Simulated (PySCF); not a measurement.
# GaCl under other conditions

Aim: change spin, charge, geometry, field or solvent of GaCl, one at a time, and compare with the base run.

Computed with PySCF 2.14.0. Level: each script names its method and basis.

4 further runs of the same task are left out: 4 that didn't finish.

### 1 The system as given

GaCl: 2 atoms, charge 0, spin multiplicity 1.

Bond lengths: Ga1–Cl2 2.284 Å.

### 2 The base run

File input.py:

```python
from pyscf import gto, scf, mp

mol = gto.M(
    atom='Ga 0 0 0; Cl 0 0 2.284',
    basis='sbkjc',
    ecp={'Ga': 'sbkjc', 'Cl': 'sbkjc'},
    charge=0,
    spin=0,
    verbose=4,
)
mf = scf.RHF(mol)
mf.kernel()
mp.MP2(mf, frozen=4).kernel()
mf.dip_moment()
print('orbital energies (hartree):', mf.mo_energy[..., max(0, mol.nelec[1]-3):mol.nelec[0]+3].round(4))
```

Command:

```console
$ python input.py
```

Its log is not repeated here.

It gives: E(SCF) = -271.911170 Eh, 12 cycles, E(MP2) − E(SCF) = -0.27087 Eh, μ = 3.96 D (of the SCF density).

The bond length is a typed value, not an optimised one.

### 3 Bond 2.558 Å

Variant 1 changes bond length: 2.284 Å → 2.558 Å.

Edit input.py of step 2 so:

```diff
@@ -3,3 +3,3 @@
 mol = gto.M(
-    atom='Ga 0 0 0; Cl 0 0 2.284',
+    atom='Ga 0 0 0; Cl 0 0 2.558',
     basis='sbkjc',
```

Command:

```console
$ python input.py
```

Log:

```text
PySCF version 2.14.0

[INPUT] verbose = 4
[INPUT] num. atoms = 2
[INPUT] num. electrons = 28
[INPUT] charge = 0
[INPUT] spin (= nelec alpha-beta = 2S) = 0
[INPUT] symmetry False subgroup None
[INPUT] Mole.unit = angstrom
[INPUT] Symbol           X                Y                Z      unit          X                Y                Z       unit  Magmom
[INPUT]  1 Ga     0.000000000000   0.000000000000   0.000000000000 AA    0.000000000000   0.000000000000   0.000000000000 Bohr   0.0
[INPUT]  2 Cl     0.000000000000   0.000000000000   2.558000000000 AA    0.000000000000   0.000000000000   4.833919426637 Bohr   0.0

nuclear repulsion = 30.4101055532604
number of shells = 15
number of NR pGTOs = 78
number of NR cGTOs = 39
basis = sbkjc
ecp = {'Ga': 'sbkjc', 'Cl': 'sbkjc'}

******** <class 'pyscf.scf.hf.RHF'> ********
method = RHF
initial guess = minao
damping factor = 0
level_shift factor = 0
DIIS = <class 'pyscf.scf.diis.CDIIS'>
diis_start_cycle = 1
diis_space = 8
diis_damp = 0
SCF conv_tol = 1e-09
SCF conv_tol_grad = None
SCF max_cycles = 50
direct_scf = True
direct_scf_tol = 1e-13
Set gradient conv threshold to 3.16228e-05
Initial guess from minao.
init E= -262.001298542955

WARN: HOMO 0.30758995721746 == LUMO 0.308393235633344

cycle= 1 E= -240.296728085769  delta_E= 21.7  |g|= 14.6  |ddm|= 7.75

WARN: HOMO -1.50406629192872 == LUMO -1.5040662919287

cycle= 2 E= -227.538240278066  delta_E= 12.8  |g|= 13.9  |ddm|= 12.8
  HOMO = -0.257364950743557  LUMO = -0.0765815259375646  gap/eV = 4.91937
cycle= 3 E= -270.706475639586  delta_E= -43.2  |g|= 2.54  |ddm|= 10.3
  HOMO = -0.178976472097263  LUMO = 0.0556463389769039  gap/eV = 6.38441
cycle= 4 E= -265.336220502979  delta_E= 5.37  |g|= 2.89  |ddm|=  4.2
  HOMO = -0.376201116471962  LUMO = -0.0223643939964069  gap/eV = 9.62839
cycle= 5 E= -271.67525755342  delta_E= -6.34  |g|= 1.08  |ddm|=  3.5
  HOMO = -0.380963020533303  LUMO = 0.00430475809203618  gap/eV = 10.48367
cycle= 6 E= -271.894618017031  delta_E= -0.219  |g|= 0.0957  |ddm|= 0.907
  HOMO = -0.362350362702878  LUMO = 0.0134768247094253  gap/eV = 10.22678
cycle= 7 E= -271.900854808439  delta_E= -0.00624  |g|= 0.0192  |ddm|= 0.229
  HOMO = -0.369682657162682  LUMO = 0.0159668310848623  gap/eV = 10.49406
cycle= 8 E= -271.901163402166  delta_E= -0.000309  |g|= 0.00525  |ddm|= 0.0615
  HOMO = -0.368205463360911  LUMO = 0.0164438828629447  gap/eV = 10.46684
cycle= 9 E= -271.901184404006  delta_E= -2.1e-05  |g|= 0.00134  |ddm|= 0.0132
  HOMO = -0.368099879539846  LUMO = 0.0163897004252235  gap/eV = 10.46249
cycle= 10 E= -271.901186689507  delta_E= -2.29e-06  |g|= 0.000269  |ddm|= 0.00449
  HOMO = -0.36807443657437  LUMO = 0.0163880260739067  gap/eV = 10.46176
cycle= 11 E= -271.901186798025  delta_E= -1.09e-07  |g|= 9.39e-05  |ddm|= 0.000831
  HOMO = -0.36804855668945  LUMO = 0.0163991441740662  gap/eV = 10.46135
cycle= 12 E= -271.901186805045  delta_E= -7.02e-09  |g|= 7.01e-06  |ddm|= 0.000249
  HOMO = -0.368046234701762  LUMO = 0.0163987787920001  gap/eV = 10.46128
cycle= 13 E= -271.901186805071  delta_E= -2.59e-11  |g|= 9.66e-07  |ddm|= 1.36e-05
  HOMO = -0.368046601285733  LUMO = 0.016398844193708  gap/eV = 10.46129
Extra cycle  E= -271.901186805071  delta_E= -4.55e-13  |g|= 2.75e-07  |ddm|= 2.32e-06
converged SCF energy = -271.901186805071

******** <class 'pyscf.mp.mp2.RMP2'> ********
nocc = 10, nmo = 35
frozen orbitals 4
E(RMP2) = -272.169592395281  E_corr = -0.268405590209811
E(SCS-RMP2) = -272.150497105011  E_corr = -0.249310299939948
E_corr(same-spin) = -0.0839727788213366
E_corr(oppo-spin) = -0.184432811388474
Dipole moment(X, Y, Z, Debye): -0.00000, -0.00000, -6.13763
orbital energies (hartree): [-0.3956 -0.3956 -0.368   0.0164  0.0164  0.084 ]
```

Run time: 0.75 s. Hardware: 1 thread, shared host.

Result: E(SCF) = -271.901187 Eh (+0.2717 eV from the base), 13 cycles, E(MP2) − E(SCF) = -0.26841 Eh, μ = 6.14 D (of the SCF density).

### 4 Bond 2.353 Å

Variant 2 changes bond length: 2.284 Å → 2.353 Å.

Edit input.py of step 2 so:

```diff
@@ -3,3 +3,3 @@
 mol = gto.M(
-    atom='Ga 0 0 0; Cl 0 0 2.284',
+    atom='Ga 0 0 0; Cl 0 0 2.353',
     basis='sbkjc',
```

Command:

```console
$ python input.py
```

Log:

```text
[... 11 set-up lines left out, the same as in an earlier log ...]
[INPUT]  2 Cl     0.000000000000   0.000000000000   2.353000000000 AA    0.000000000000   0.000000000000   4.446525571102 Bohr   0.0
[... 1 set-up line left out, the same as in an earlier log ...]
nuclear repulsion = 33.0595197642329
[... 22 set-up lines left out, the same as in an earlier log ...]
init E= -262.03718953583
  HOMO = 0.308335001192015  LUMO = 0.310032181075115  gap/eV = 0.04618
cycle= 1 E= -240.690982752581  delta_E= 21.3  |g|= 14.6  |ddm|= 8.66
  HOMO = -1.43675009770179  LUMO = -1.39847045199357  gap/eV = 1.04164
cycle= 2 E= -233.934066865834  delta_E= 6.76  |g|= 14.6  |ddm|= 13.2
  HOMO = -0.403968100535801  LUMO = -0.0471077726736572  gap/eV = 9.71066
cycle= 3 E= -270.478927663378  delta_E= -36.5  |g|= 3.42  |ddm|= 9.64
  HOMO = -0.189012892115328  LUMO = -0.0287861964075837  gap/eV = 4.35999
cycle= 4 E= -266.577301164012  delta_E=  3.9  |g|= 3.21  |ddm|= 3.94
  HOMO = -0.384625146115013  LUMO = -0.031565783521109  gap/eV = 9.60723
cycle= 5 E= -271.7106732283  delta_E= -5.13  |g|= 1.09  |ddm|=  3.3
  HOMO = -0.358294232439538  LUMO = 0.0331837839544726  gap/eV = 10.65266
cycle= 6 E= -271.905843778823  delta_E= -0.195  |g|= 0.0713  |ddm|= 0.946
  HOMO = -0.362493519923531  LUMO = 0.0268691091842042  gap/eV = 10.59510
cycle= 7 E= -271.90981521692  delta_E= -0.00397  |g|= 0.0207  |ddm|= 0.19
  HOMO = -0.366373755993777  LUMO = 0.0286019896791414  gap/eV = 10.74784
cycle= 8 E= -271.910171511495  delta_E= -0.000356  |g|= 0.00411  |ddm|= 0.0711
  HOMO = -0.364751281659976  LUMO = 0.0289899911444563  gap/eV = 10.71425
cycle= 9 E= -271.910184614308  delta_E= -1.31e-05  |g|= 0.00109  |ddm|= 0.00982
  HOMO = -0.364745824496746  LUMO = 0.0289087620099333  gap/eV = 10.71189
cycle= 10 E= -271.910186333545  delta_E= -1.72e-06  |g|= 0.000231  |ddm|= 0.00416
  HOMO = -0.364708186008595  LUMO = 0.0289159401876268  gap/eV = 10.71106
cycle= 11 E= -271.910186380669  delta_E= -4.71e-08  |g|= 3.92e-05  |ddm|= 0.000569
  HOMO = -0.364693165879482  LUMO = 0.0289238703102437  gap/eV = 10.71087
cycle= 12 E= -271.910186381632  delta_E= -9.63e-10  |g|= 4.26e-06  |ddm|= 9.61e-05
  HOMO = -0.364693141609593  LUMO = 0.0289238479720397  gap/eV = 10.71086
Extra cycle  E= -271.910186381641  delta_E= -9.27e-12  |g|= 1.38e-06  |ddm|= 9e-06
converged SCF energy = -271.910186381641

******** <class 'pyscf.mp.mp2.RMP2'> ********
nocc = 10, nmo = 35
frozen orbitals 4
E(RMP2) = -272.180365467325  E_corr = -0.270179085683914
E(SCS-RMP2) = -272.160695538291  E_corr = -0.250509156650394
E_corr(same-spin) = -0.0850450917349652
E_corr(oppo-spin) = -0.185133993948949
Dipole moment(X, Y, Z, Debye): -0.00000, -0.00000, -4.51946
orbital energies (hartree): [-0.42   -0.42   -0.3647  0.0289  0.0289  0.1103]
```

It took 0.75 s on 1 thread, shared host.

Outcome: E(SCF) = -271.910186 Eh (+0.0268 eV from the base), 12 cycles, E(MP2) − E(SCF) = -0.27018 Eh, μ = 4.52 D (of the SCF density).

### 5 Triplet (UHF)

Variant 3 changes spin (2S): 0 → 2; SCF type: RHF → UHF.

File input.py:

```python
from pyscf import gto, scf, mp

mol = gto.M(
    atom='Ga 0 0 0; Cl 0 0 2.284',
    basis='sbkjc',
    ecp={'Ga': 'sbkjc', 'Cl': 'sbkjc'},
    charge=0,
    spin=2,
    verbose=4,
)
mf = scf.UHF(mol)
mf.kernel()
mp.MP2(mf, frozen=4).kernel()
mf.dip_moment()
print('orbital energies (hartree):', [e[max(0, n-3):n+3].round(4) for e, n in zip(mf.mo_energy, mol.nelec)])
```

Command:

```console
$ python input.py
```

Log:

```text
[... 6 set-up lines left out, the same as in an earlier log ...]
[INPUT] spin (= nelec alpha-beta = 2S) = 2
[... 4 set-up lines left out, the same as in an earlier log ...]
[INPUT]  2 Cl     0.000000000000   0.000000000000   2.284000000000 AA    0.000000000000   0.000000000000   4.316134468507 Bohr   0.0
[... 1 set-up line left out, the same as in an earlier log ...]
nuclear repulsion = 34.0582530670928
[... 6 set-up lines left out, the same as in an earlier log ...]
******** <class 'pyscf.scf.uhf.UHF'> ********
method = UHF
[... 12 set-up lines left out, the same as in an earlier log ...]
number electrons alpha = 15  beta = 13
[... 1 set-up line left out, the same as in an earlier log ...]
init E= -262.051093711285

[... the frontier-level lines of each cycle are left out ...]

cycle= 1 E= -240.849950166223  delta_E= 21.2  |g|= 10.4  |ddm|= 6.36
cycle= 2 E= -231.240743133987  delta_E= 9.61  |g|= 10.1  |ddm|= 9.57

cycle= 3 E= -269.817987811603  delta_E= -38.6  |g|= 2.02  |ddm|= 8.77

cycle= 4 E= -264.68126117514  delta_E= 5.14  |g|= 2.43  |ddm|=  7.2

cycle= 5 E= -271.656525556313  delta_E= -6.98  |g|= 0.756  |ddm|= 4.59
cycle= 6 E= -271.79474241768  delta_E= -0.138  |g|= 0.134  |ddm|= 0.56
cycle= 7 E= -271.803615317053  delta_E= -0.00887  |g|= 0.0214  |ddm|= 0.176
cycle= 8 E= -271.804629957312  delta_E= -0.00101  |g|= 0.00797  |ddm|= 0.0691
cycle= 9 E= -271.804780737038  delta_E= -0.000151  |g|= 0.00161  |ddm|= 0.0331
cycle= 10 E= -271.804784699454  delta_E= -3.96e-06  |g|= 0.000367  |ddm|= 0.00463
cycle= 11 E= -271.804784980885  delta_E= -2.81e-07  |g|= 0.000119  |ddm|= 0.00126
cycle= 12 E= -271.804785018646  delta_E= -3.78e-08  |g|= 5.36e-05  |ddm|= 0.000374
cycle= 13 E= -271.804785031199  delta_E= -1.26e-08  |g|= 2.57e-05  |ddm|= 0.000243
cycle= 14 E= -271.804785035312  delta_E= -4.11e-09  |g|= 7.86e-06  |ddm|= 0.000171
cycle= 15 E= -271.804785035689  delta_E= -3.77e-10  |g|= 1.49e-06  |ddm|= 6.02e-05
Extra cycle  E= -271.804785035693  delta_E= -4.09e-12  |g|= 8.84e-07  |ddm|= 3.24e-06
converged SCF energy = -271.804785035693  <S^2> = 2.009152  2S+1 = 3.0060951

******** <class 'pyscf.mp.ump2.UMP2'> ********
nocc = (np.int64(11), np.int64(9)), nmo = (35, 35)
frozen orbitals 4
E(UMP2) = -272.057864801105  E_corr = -0.253079765411915
E(SCS-UMP2) = -272.033681896481  E_corr = -0.228896860787704
E_corr(same-spin) = -0.0863063742768393
E_corr(oppo-spin) = -0.166773391135076
Dipole moment(X, Y, Z, Debye):  0.00000,  0.00000, -3.79103
orbital energies (hartree): [array([-0.4525, -0.4397, -0.2536,  0.0052,  0.0902,  0.3053]), array([-0.4859, -0.4447, -0.4396, -0.0583,  0.0632,  0.0982])]
```

Run time: 0.83 s. Hardware: 1 thread, shared host.

Result: E(SCF) = -271.804785 Eh (+2.8949 eV from the base), 15 cycles, E(MP2) − E(SCF) = -0.25308 Eh, ⟨S²⟩ = 2.009, μ = 3.79 D (of the SCF density).

This is not the lowest spin state: the same input with spin=0 ends 2.89 eV lower.

### 6 Side by side

```tsv
run	E(SCF) (hartree)	from base (eV)	cycles	gap, α spin (eV)	SCF dipole (D)	after the SCF
base	-271.911170	0	12	10.75	3.96	MP2 correlation -7.371 eV, core frozen
bond 2.558 Å	-271.901187	+0.2717	13	10.46	6.14	MP2 correlation -7.304 eV, core frozen
bond 2.353 Å	-271.910186	+0.0268	12	10.71	4.52	MP2 correlation -7.352 eV, core frozen
triplet (UHF)	-271.804785	+2.8949	15	7.04	3.79	MP2 correlation -6.887 eV, core frozen
```

What this shows: The largest comparable shift of the SCF energy, +2.895 eV, comes with the run “triplet (UHF)”. The triplet solution found lies 2.89 eV above the base singlet at this geometry and level.
